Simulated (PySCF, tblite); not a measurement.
# C₅H₃BrN+: diradical character, part 3 of 4

tblite 0.8.0 and PySCF 2.14.0. Atoms count from 0.

## 16. Diradical character: CASSCF and SC-NEVPT2/def2-SVP (6,6), geometry of multiplicity 1

Job settings and geometry (Å):

```
{"job": {"kind": "cas", "basis": "def2-SVP", "active": "natural", "max": 6, "thr": 0.006, "orbitals": "average"}, "charge": 1, "high_spin_multiplicity": 3}
C      0.886131     1.016984     0.029753
C     -0.465173     1.198727     0.031741
N     -1.232801     0.085921    -0.005271
C     -0.625017    -1.121598    -0.041077
C      0.738494    -1.126431    -0.037463
C      1.672413    -0.114076    -0.003716
Br     3.495790    -0.239764    -0.003179
H     -0.954574     2.175711     0.060865
H     -2.254011     0.156250    -0.005950
H     -1.243485    -2.022415    -0.070660
```

Method: CASSCF and SC-NEVPT2/def2-SVP spin states, gas phase.

The program printed:

```text
start orbitals: natural orbitals of the high-spin HF determinant (converged)
active space: 6 electrons in 6 orbitals, 34 closed; orbitals optimised for multiplicities 3 1
macro   0  E = -2817.0970720149  dE =  0.000e+00  |g| = 1.081e-01
macro   1  E = -2817.1011625115  dE = -4.090e-03  |g| = 4.107e-02
macro   2  E = -2817.1018203470  dE = -6.578e-04  |g| = 1.404e-02
macro   3  E = -2817.1020479477  dE = -2.276e-04  |g| = 1.127e-02
macro   4  E = -2817.1025339726  dE = -4.860e-04  |g| = 3.034e-02
macro   5  E = -2817.1027778640  dE = -2.439e-04  |g| = 2.558e-02
macro   6  E = -2817.1030113934  dE = -2.335e-04  |g| = 6.811e-03
macro   7  E = -2817.1030293332  dE = -1.794e-05  |g| = 3.014e-03
macro   8  E = -2817.1030328909  dE = -3.558e-06  |g| = 1.210e-03
macro   9  E = -2817.1030332553  dE = -3.644e-07  |g| = 5.214e-04
macro  10  E = -2817.1030332983  dE = -4.304e-08  |g| = 1.854e-04
CASSCF converged, mean energy = -2817.1030332983
2S+1 = 3  root 0  E(CAS) = -2817.08407374  E(NEVPT2) = -2818.01841419  occupations 1.935 1.931 1.002 0.998 0.069 0.064
2S+1 = 3  root 1  E(CAS) = -2816.95391388  E(NEVPT2) = -2817.91862522  occupations 1.872 1.862 1.058 1.049 0.080 0.079
2S+1 = 1  root 0  E(CAS) = -2817.12199286  E(NEVPT2) = -2818.05894271  occupations 1.939 1.937 1.598 0.401 0.062 0.062
2S+1 = 1  root 1  E(CAS) = -2816.94886336  E(NEVPT2) = -2817.91183044  occupations 1.838 1.806 1.107 1.071 0.092 0.086
2S+1 = 1  root 2  E(CAS) = -2816.91685849  E(NEVPT2) = -2817.88033004  occupations 1.679 1.589 1.312 1.174 0.146 0.100
D(spin-spin) = -0.1871 cm-1, E/D = 0.030
D(spin-orbit) = 0.0100 cm-1, D(total) = -0.1771 cm-1, E/D = 0.034
```

Run time: 7 s. Hardware: 1 thread of Arm Neoverse V2, shared host; peak memory 0.4 GiB.

Key values:

| quantity | value |
| --- | --- |
| J (CASSCF) | -4161 cm⁻¹ |
| J (NEVPT2) | -4447 cm⁻¹ |
| low less high spin (NEVPT2) | -25.4 kcal/mol |
| diradical index y0 | 0.40 |
| zero-field D | -0.177 cm⁻¹ |

## 17. Diradical character: HF/def2-SVP, geometry of multiplicity 1

The job, as its differences from that of step 16:

```diff
@@ -1,2 +1,2 @@
-{"job": {"kind": "cas", "basis": "def2-SVP", "active": "natural", "max": 6, "thr": 0.006, "orbitals": "average"}, "charge": 1, "high_spin_multiplicity": 3}
+{"job": {"kind": "bs", "xc": "HF", "basis": "def2-SVP", "rks": true, "grid": 1}, "charge": 1, "high_spin_multiplicity": 3}
 C      0.886131     1.016984     0.029753
```

Level: HF/def2-SVP high-spin, broken-symmetry and restricted single points, gas phase.

The program printed:

```text
high-spin state, multiplicity 3
final grid: 96224 points
cycle   1  E = -2816.8196435422  dE =  1.445e+00  |g| = 5.281e-01  |ddm| = 2.754e+00
cycle   2  E = -2817.0018217628  dE = -1.822e-01  |g| = 2.776e-01  |ddm| = 1.058e+00
cycle   3  E = -2817.0435856346  dE = -4.176e-02  |g| = 7.679e-02  |ddm| = 3.598e-01
cycle   4  E = -2817.0504579616  dE = -6.872e-03  |g| = 3.345e-02  |ddm| = 1.657e-01
cycle   5  E = -2817.0521606602  dE = -1.703e-03  |g| = 2.154e-02  |ddm| = 5.652e-02
cycle   6  E = -2817.0536267669  dE = -1.466e-03  |g| = 1.876e-02  |ddm| = 5.286e-02
cycle   7  E = -2817.0549410440  dE = -1.314e-03  |g| = 1.763e-02  |ddm| = 4.874e-02
cycle   8  E = -2817.0566830914  dE = -1.742e-03  |g| = 1.671e-02  |ddm| = 6.781e-02
cycle   9  E = -2817.0600107154  dE = -3.328e-03  |g| = 1.340e-02  |ddm| = 1.506e-01
cycle  10  E = -2817.0623778492  dE = -2.367e-03  |g| = 8.365e-03  |ddm| = 1.769e-01
cycle  11  E = -2817.0622472246  dE =  1.306e-04  |g| = 7.155e-03  |ddm| = 3.847e-02
cycle  12  E = -2817.0626551296  dE = -4.079e-04  |g| = 4.486e-03  |ddm| = 1.429e-01
cycle  13  E = -2817.0627468970  dE = -9.177e-05  |g| = 1.378e-03  |ddm| = 5.856e-02
cycle  14  E = -2817.0627633027  dE = -1.641e-05  |g| = 2.996e-04  |ddm| = 1.689e-02
cycle  15  E = -2817.0627631469  dE =  1.558e-07  |g| = 2.274e-04  |ddm| = 3.041e-03
cycle  16  E = -2817.0627632778  dE = -1.309e-07  |g| = 1.654e-04  |ddm| = 4.096e-03
cycle  17  E = -2817.0627634601  dE = -1.823e-07  |g| = 3.198e-05  |ddm| = 1.992e-03
cycle  18  E = -2817.0627634630  dE = -2.927e-09  |g| = 1.351e-05  |ddm| = 1.402e-04
converged SCF energy = -2817.0627634630

broken-symmetry state, M_S = 0, start: spins of the second site flipped
final grid: 45768 points
cycle   1  E = -2817.0615168079  dE = -2.121e-02  |g| = 4.305e-02  |ddm| = 2.203e-01
cycle   2  E = -2817.0648513633  dE = -3.335e-03  |g| = 2.185e-02  |ddm| = 8.584e-02
cycle   3  E = -2817.0660249484  dE = -1.174e-03  |g| = 1.048e-02  |ddm| = 6.734e-02
cycle   4  E = -2817.0662627978  dE = -2.378e-04  |g| = 5.611e-03  |ddm| = 3.030e-02
cycle   5  E = -2817.0663526701  dE = -8.987e-05  |g| = 3.222e-03  |ddm| = 1.932e-02
cycle   6  E = -2817.0663831849  dE = -3.051e-05  |g| = 2.534e-03  |ddm| = 7.584e-03
cycle   7  E = -2817.0664309725  dE = -4.779e-05  |g| = 1.675e-03  |ddm| = 1.556e-02
cycle   8  E = -2817.0664521695  dE = -2.120e-05  |g| = 1.096e-03  |ddm| = 1.062e-02
cycle   9  E = -2817.0664652179  dE = -1.305e-05  |g| = 5.704e-04  |ddm| = 1.117e-02
cycle  10  E = -2817.0664678854  dE = -2.667e-06  |g| = 3.025e-04  |ddm| = 4.902e-03
cycle  11  E = -2817.0664684532  dE = -5.678e-07  |g| = 1.639e-04  |ddm| = 2.197e-03
cycle  12  E = -2817.0664686037  dE = -1.505e-07  |g| = 4.267e-05  |ddm| = 1.514e-03
cycle  13  E = -2817.0664686090  dE = -5.306e-09  |g| = 2.212e-05  |ddm| = 2.314e-04
converged SCF energy = -2817.0664686090

<S^2> high spin = 2.5795, broken symmetry = 0.9439
E(HS) - E(BS) = 813.19 cm-1
J_noodleman = -813.19 cm-1
J_unprojected = -406.59 cm-1
J_yamaguchi = -497.16 cm-1

restricted closed-shell singlet
final grid: 45768 points
cycle   1  E = -2816.9834008173  dE = -3.801e-02  |g| = 9.144e-02  |ddm| = 5.278e-01
cycle   2  E = -2816.9884576687  dE = -5.057e-03  |g| = 4.057e-02  |ddm| = 2.109e-01
cycle   3  E = -2816.9893843463  dE = -9.267e-04  |g| = 2.867e-02  |ddm| = 9.139e-02
cycle   4  E = -2816.9897406480  dE = -3.563e-04  |g| = 5.632e-03  |ddm| = 6.171e-02
cycle   5  E = -2816.9897680027  dE = -2.735e-05  |g| = 3.735e-03  |ddm| = 1.379e-02
cycle   6  E = -2816.9897755347  dE = -7.532e-06  |g| = 2.181e-03  |ddm| = 8.572e-03
cycle   7  E = -2816.9897775327  dE = -1.998e-06  |g| = 6.528e-04  |ddm| = 3.492e-03
cycle   8  E = -2816.9897779957  dE = -4.631e-07  |g| = 2.637e-04  |ddm| = 2.116e-03
cycle   9  E = -2816.9897780555  dE = -5.978e-08  |g| = 1.035e-04  |ddm| = 6.377e-04
cycle  10  E = -2816.9897780692  dE = -1.373e-08  |g| = 4.088e-05  |ddm| = 3.269e-04
cycle  11  E = -2816.9897780716  dE = -2.306e-09  |g| = 1.364e-05  |ddm| = 1.778e-04
converged SCF energy = -2816.9897780716
```

Run time: 6.5 s. Hardware: 1 thread of Arm Neoverse V2, shared host; peak memory 0.4 GiB.

The high-spin determinant is itself spin-contaminated (⟨S²⟩ 2.58 against 2.00), which the projection doesn't allow for.

From this job:

| quantity | value |
| --- | --- |
| J (Yamaguchi) | -497 cm⁻¹ |
| low less high spin, projected | -3.7 kcal/mol |
| closed shell less high spin (no spin gap: the broken-symmetry state lies far lower) | 45.8 kcal/mol |

## 18. Diradical character: M06/def2-SVP, geometry of multiplicity 1

The job, as its differences from that of step 17:

```diff
@@ -1,2 +1,2 @@
-{"job": {"kind": "bs", "xc": "HF", "basis": "def2-SVP", "rks": true, "grid": 1}, "charge": 1, "high_spin_multiplicity": 3}
+{"job": {"kind": "bs", "xc": "M06", "basis": "def2-SVP", "rks": true, "grid": 2}, "charge": 1, "high_spin_multiplicity": 3}
 C      0.886131     1.016984     0.029753
```

Method: M06/def2-SVP high-spin, broken-symmetry and restricted single points, gas phase.

The program printed:

```text
high-spin state, multiplicity 3
final grid: 96224 points
cycle   1  E = -2820.0060692098  dE = -4.817e-02  |g| = 1.183e-01  |ddm| = 7.247e-01
cycle   2  E = -2820.0098403979  dE = -3.771e-03  |g| = 1.228e-01  |ddm| = 2.491e-01
cycle   3  E = -2820.0174174801  dE = -7.577e-03  |g| = 3.850e-02  |ddm| = 1.503e-01
cycle   4  E = -2820.0190505106  dE = -1.633e-03  |g| = 2.333e-02  |ddm| = 6.535e-02
cycle   5  E = -2820.0200955408  dE = -1.045e-03  |g| = 1.447e-02  |ddm| = 6.514e-02
cycle   6  E = -2820.0204811913  dE = -3.857e-04  |g| = 6.009e-03  |ddm| = 4.426e-02
cycle   7  E = -2820.0205315858  dE = -5.039e-05  |g| = 2.641e-03  |ddm| = 1.586e-02
cycle   8  E = -2820.0205403054  dE = -8.720e-06  |g| = 4.163e-04  |ddm| = 7.919e-03
cycle   9  E = -2820.0205404828  dE = -1.774e-07  |g| = 1.622e-04  |ddm| = 1.153e-03
cycle  10  E = -2820.0205405031  dE = -2.035e-08  |g| = 5.279e-05  |ddm| = 2.936e-04
cycle  11  E = -2820.0205405064  dE = -3.300e-09  |g| = 3.048e-05  |ddm| = 1.221e-04
converged SCF energy = -2820.0205405064

broken-symmetry state, M_S = 0, start: spins of the second site flipped
final grid: 96224 points
cycle   1  E = -2820.0446102334  dE = -2.977e-02  |g| = 3.014e-02  |ddm| = 3.954e-01
cycle   2  E = -2820.0470660804  dE = -2.456e-03  |g| = 2.220e-02  |ddm| = 1.226e-01
cycle   3  E = -2820.0476220142  dE = -5.559e-04  |g| = 1.470e-02  |ddm| = 5.299e-02
cycle   4  E = -2820.0480281067  dE = -4.061e-04  |g| = 8.727e-03  |ddm| = 4.329e-02
cycle   5  E = -2820.0481433275  dE = -1.152e-04  |g| = 5.827e-03  |ddm| = 2.108e-02
cycle   6  E = -2820.0482389250  dE = -9.560e-05  |g| = 2.300e-03  |ddm| = 2.786e-02
cycle   7  E = -2820.0482544854  dE = -1.556e-05  |g| = 1.706e-03  |ddm| = 1.166e-02
cycle   8  E = -2820.0482575912  dE = -3.106e-06  |g| = 9.139e-04  |ddm| = 3.749e-03
cycle   9  E = -2820.0482593265  dE = -1.735e-06  |g| = 4.086e-04  |ddm| = 3.674e-03
cycle  10  E = -2820.0482596033  dE = -2.768e-07  |g| = 2.460e-04  |ddm| = 1.393e-03
cycle  11  E = -2820.0482597037  dE = -1.004e-07  |g| = 4.468e-05  |ddm| = 1.020e-03
cycle  12  E = -2820.0482597096  dE = -5.894e-09  |g| = 2.347e-05  |ddm| = 2.151e-04
converged SCF energy = -2820.0482597096

<S^2> high spin = 2.0331, broken symmetry = 0.6014
E(HS) - E(BS) = 6083.66 cm-1
J_noodleman = -6083.66 cm-1
J_unprojected = -3041.83 cm-1
J_yamaguchi = -4249.33 cm-1

restricted closed-shell singlet
final grid: 96224 points
cycle   1  E = -2820.0392536337  dE = -9.413e-03  |g| = 6.122e-02  |ddm| = 3.112e-01
cycle   2  E = -2820.0375656719  dE =  1.688e-03  |g| = 1.035e-01  |ddm| = 1.978e-01
cycle   3  E = -2820.0404377721  dE = -2.872e-03  |g| = 1.619e-02  |ddm| = 1.212e-01
cycle   4  E = -2820.0404959285  dE = -5.816e-05  |g| = 7.388e-03  |ddm| = 2.300e-02
cycle   5  E = -2820.0404943329  dE =  1.596e-06  |g| = 7.821e-03  |ddm| = 1.323e-02
cycle   6  E = -2820.0405111438  dE = -1.681e-05  |g| = 1.805e-03  |ddm| = 8.682e-03
cycle   7  E = -2820.0405120608  dE = -9.169e-07  |g| = 5.289e-04  |ddm| = 2.352e-03
cycle   8  E = -2820.0405121268  dE = -6.606e-08  |g| = 1.513e-04  |ddm| = 7.277e-04
cycle   9  E = -2820.0405121335  dE = -6.718e-09  |g| = 4.985e-05  |ddm| = 2.546e-04
converged SCF energy = -2820.0405121335
```

It took 46 s on 1 thread of Arm Neoverse V2, shared host; peak memory 0.57 GiB.

Key values:

| quantity | value |
| --- | --- |
| J (Yamaguchi) | -4249 cm⁻¹ |
| low less high spin, projected | -24.7 kcal/mol |
| closed shell less high spin (no spin gap: the broken-symmetry state lies far lower) | -12.5 kcal/mol |

## 19. Diradical character: PBE0/def2-SVP, geometry of multiplicity 1

The job, as its differences from that of step 18:

```diff
@@ -1,2 +1,2 @@
-{"job": {"kind": "bs", "xc": "M06", "basis": "def2-SVP", "rks": true, "grid": 2}, "charge": 1, "high_spin_multiplicity": 3}
+{"job": {"kind": "bs", "xc": "PBE0", "basis": "def2-SVP", "rks": true, "grid": 1}, "charge": 1, "high_spin_multiplicity": 3}
 C      0.886131     1.016984     0.029753
```

With the program's defaults for keys left out, this is: PBE0/def2-SVP high-spin, broken-symmetry and restricted single points, gas phase.

The program printed:

```text
high-spin state, multiplicity 3
final grid: 45768 points
cycle   1  E = -2819.7058112944  dE = -3.851e-02  |g| = 1.039e-01  |ddm| = 5.631e-01
cycle   2  E = -2819.7101467992  dE = -4.336e-03  |g| = 1.056e-01  |ddm| = 2.290e-01
cycle   3  E = -2819.7161205939  dE = -5.974e-03  |g| = 3.046e-02  |ddm| = 1.349e-01
cycle   4  E = -2819.7177968194  dE = -1.676e-03  |g| = 2.269e-02  |ddm| = 7.211e-02
cycle   5  E = -2819.7190093769  dE = -1.213e-03  |g| = 1.297e-02  |ddm| = 8.164e-02
cycle   6  E = -2819.7192829741  dE = -2.736e-04  |g| = 5.091e-03  |ddm| = 4.446e-02
cycle   7  E = -2819.7193052188  dE = -2.224e-05  |g| = 1.528e-03  |ddm| = 9.304e-03
cycle   8  E = -2819.7193086975  dE = -3.479e-06  |g| = 3.718e-04  |ddm| = 5.616e-03
cycle   9  E = -2819.7193087927  dE = -9.522e-08  |g| = 1.055e-04  |ddm| = 8.421e-04
cycle  10  E = -2819.7193088034  dE = -1.076e-08  |g| = 3.844e-05  |ddm| = 2.082e-04
cycle  11  E = -2819.7193088049  dE = -1.443e-09  |g| = 2.079e-05  |ddm| = 8.156e-05
converged SCF energy = -2819.7193088049

broken-symmetry state, M_S = 0, start: spins of the second site flipped
final grid: 45768 points
cycle   1  E = -2819.7443881820  dE = -3.000e-02  |g| = 2.858e-02  |ddm| = 4.061e-01
cycle   2  E = -2819.7467903433  dE = -2.402e-03  |g| = 2.120e-02  |ddm| = 1.198e-01
cycle   3  E = -2819.7473079689  dE = -5.176e-04  |g| = 1.275e-02  |ddm| = 5.149e-02
cycle   4  E = -2819.7476451652  dE = -3.372e-04  |g| = 6.561e-03  |ddm| = 4.526e-02
cycle   5  E = -2819.7476979733  dE = -5.281e-05  |g| = 3.998e-03  |ddm| = 1.700e-02
cycle   6  E = -2819.7477188515  dE = -2.088e-05  |g| = 1.076e-03  |ddm| = 1.203e-02
cycle   7  E = -2819.7477207524  dE = -1.901e-06  |g| = 5.881e-04  |ddm| = 3.555e-03
cycle   8  E = -2819.7477210529  dE = -3.005e-07  |g| = 2.906e-04  |ddm| = 1.045e-03
cycle   9  E = -2819.7477211689  dE = -1.160e-07  |g| = 7.563e-05  |ddm| = 8.232e-04
cycle  10  E = -2819.7477211755  dE = -6.590e-09  |g| = 8.102e-05  |ddm| = 2.470e-04
converged SCF energy = -2819.7477211755

<S^2> high spin = 2.0287, broken symmetry = 0.6225
E(HS) - E(BS) = 6235.79 cm-1
J_noodleman = -6235.79 cm-1
J_unprojected = -3117.90 cm-1
J_yamaguchi = -4434.52 cm-1

restricted closed-shell singlet
final grid: 45768 points
cycle   1  E = -2819.7364116008  dE = -8.737e-03  |g| = 5.210e-02  |ddm| = 3.402e-01
cycle   2  E = -2819.7351023663  dE =  1.309e-03  |g| = 8.805e-02  |ddm| = 1.752e-01
cycle   3  E = -2819.7371978537  dE = -2.095e-03  |g| = 1.706e-02  |ddm| = 1.076e-01
cycle   4  E = -2819.7372325966  dE = -3.474e-05  |g| = 1.196e-02  |ddm| = 2.454e-02
cycle   5  E = -2819.7372589063  dE = -2.631e-05  |g| = 7.472e-03  |ddm| = 1.720e-02
cycle   6  E = -2819.7372748208  dE = -1.591e-05  |g| = 5.964e-04  |ddm| = 7.711e-03
cycle   7  E = -2819.7372749201  dE = -9.928e-08  |g| = 3.048e-04  |ddm| = 1.091e-03
cycle   8  E = -2819.7372749410  dE = -2.094e-08  |g| = 5.761e-05  |ddm| = 3.660e-04
cycle   9  E = -2819.7372749424  dE = -1.360e-09  |g| = 2.290e-05  |ddm| = 1.231e-04
converged SCF energy = -2819.7372749424
```

Wall time 16 s (1 thread of Arm Neoverse V2, shared host); peak memory 0.5 GiB.

From this job:

| quantity | value |
| --- | --- |
| J (Yamaguchi) | -4435 cm⁻¹ |
| low less high spin, projected | -25.7 kcal/mol |
| closed shell less high spin (no spin gap: the broken-symmetry state lies far lower) | -11.3 kcal/mol |

## 20. Diradical character: PBE0/def2-SVP, X2C in dimethylsulfoxide, grid 0, geometry of multiplicity 1

The job, as its differences from that of step 19:

```diff
@@ -1,2 +1,2 @@
-{"job": {"kind": "bs", "xc": "PBE0", "basis": "def2-SVP", "rks": true, "grid": 1}, "charge": 1, "high_spin_multiplicity": 3}
+{"job": {"kind": "bs", "xc": "PBE0", "basis": "def2-SVP", "rks": true, "grid": 0, "solvent": "dimethylsulfoxide", "x2c": true}, "charge": 1, "high_spin_multiplicity": 3}
 C      0.886131     1.016984     0.029753
```

Level: PBE0/def2-SVP high-spin, broken-symmetry and restricted single points, scalar X2C, IEF-PCM dimethylsulfoxide.

The program printed:

```text
high-spin state, multiplicity 3
final grid: 10800 points
cycle   1  E = -2844.5195994128  dE =  5.168e-01  |g| = 2.298e-01  |ddm| = 2.837e+00
cycle   2  E = -2844.5222726213  dE = -2.673e-03  |g| = 2.818e-01  |ddm| = 6.235e-01
cycle   3  E = -2844.5591523448  dE = -3.688e-02  |g| = 3.604e-02  |ddm| = 2.758e-01
cycle   4  E = -2844.5600057712  dE = -8.534e-04  |g| = 2.201e-02  |ddm| = 6.075e-02
cycle   5  E = -2844.5603567759  dE = -3.510e-04  |g| = 7.511e-03  |ddm| = 2.981e-02
cycle   6  E = -2844.5604663211  dE = -1.095e-04  |g| = 4.270e-03  |ddm| = 1.770e-02
cycle   7  E = -2844.5605138472  dE = -4.753e-05  |g| = 3.193e-03  |ddm| = 1.278e-02
cycle   8  E = -2844.5605392978  dE = -2.545e-05  |g| = 1.813e-03  |ddm| = 1.116e-02
cycle   9  E = -2844.5605469899  dE = -7.692e-06  |g| = 6.799e-04  |ddm| = 7.113e-03
cycle  10  E = -2844.5605478870  dE = -8.970e-07  |g| = 3.414e-04  |ddm| = 2.528e-03
cycle  11  E = -2844.5605480031  dE = -1.161e-07  |g| = 1.112e-04  |ddm| = 7.390e-04
cycle  12  E = -2844.5605480188  dE = -1.569e-08  |g| = 3.172e-05  |ddm| = 2.757e-04
cycle  13  E = -2844.5605480202  dE = -1.448e-09  |g| = 1.202e-05  |ddm| = 7.535e-05
converged SCF energy = -2844.5605480202

broken-symmetry state, M_S = 0, start: spins of the second site flipped
final grid: 10800 points
cycle   1  E = -2844.5866041663  dE = -3.108e-02  |g| = 2.786e-02  |ddm| = 4.092e-01
cycle   2  E = -2844.5891867350  dE = -2.583e-03  |g| = 1.728e-02  |ddm| = 1.166e-01
cycle   3  E = -2844.5896830160  dE = -4.963e-04  |g| = 1.212e-02  |ddm| = 4.655e-02
cycle   4  E = -2844.5899987005  dE = -3.157e-04  |g| = 5.746e-03  |ddm| = 4.507e-02
cycle   5  E = -2844.5900478782  dE = -4.918e-05  |g| = 3.542e-03  |ddm| = 1.672e-02
cycle   6  E = -2844.5900675238  dE = -1.965e-05  |g| = 1.038e-03  |ddm| = 1.170e-02
cycle   7  E = -2844.5900691567  dE = -1.633e-06  |g| = 6.380e-04  |ddm| = 2.952e-03
cycle   8  E = -2844.5900695916  dE = -4.350e-07  |g| = 2.369e-04  |ddm| = 1.337e-03
cycle   9  E = -2844.5900696800  dE = -8.841e-08  |g| = 8.820e-05  |ddm| = 7.533e-04
cycle  10  E = -2844.5900696874  dE = -7.377e-09  |g| = 4.830e-05  |ddm| = 1.897e-04
converged SCF energy = -2844.5900696874

<S^2> high spin = 2.0307, broken symmetry = 0.6048
E(HS) - E(BS) = 6479.26 cm-1
J_noodleman = -6479.26 cm-1
J_unprojected = -3239.63 cm-1
J_yamaguchi = -4543.82 cm-1

restricted closed-shell singlet
final grid: 10800 points
cycle   1  E = -2844.5800098831  dE = -9.015e-03  |g| = 3.773e-02  |ddm| = 3.400e-01
cycle   2  E = -2844.5797537938  dE =  2.561e-04  |g| = 5.290e-02  |ddm| = 1.033e-01
cycle   3  E = -2844.5804657617  dE = -7.120e-04  |g| = 8.816e-03  |ddm| = 5.794e-02
cycle   4  E = -2844.5804799403  dE = -1.418e-05  |g| = 4.869e-03  |ddm| = 1.156e-02
cycle   5  E = -2844.5804819175  dE = -1.977e-06  |g| = 3.748e-03  |ddm| = 7.480e-03
cycle   6  E = -2844.5804858479  dE = -3.930e-06  |g| = 9.356e-04  |ddm| = 4.295e-03
cycle   7  E = -2844.5804860832  dE = -2.353e-07  |g| = 2.219e-04  |ddm| = 1.017e-03
cycle   8  E = -2844.5804860946  dE = -1.141e-08  |g| = 2.877e-05  |ddm| = 2.531e-04
cycle   9  E = -2844.5804860950  dE = -3.997e-10  |g| = 1.385e-05  |ddm| = 7.363e-05
converged SCF energy = -2844.5804860950
```

It took 12 s on 1 thread of Arm Neoverse V2, shared host; peak memory 0.5 GiB.

In short:

| quantity | value |
| --- | --- |
| J (Yamaguchi) | -4544 cm⁻¹ |
| low less high spin, projected | -26.4 kcal/mol |
| closed shell less high spin (no spin gap: the broken-symmetry state lies far lower) | -12.5 kcal/mol |

(Part 3 of 4 ends here.)
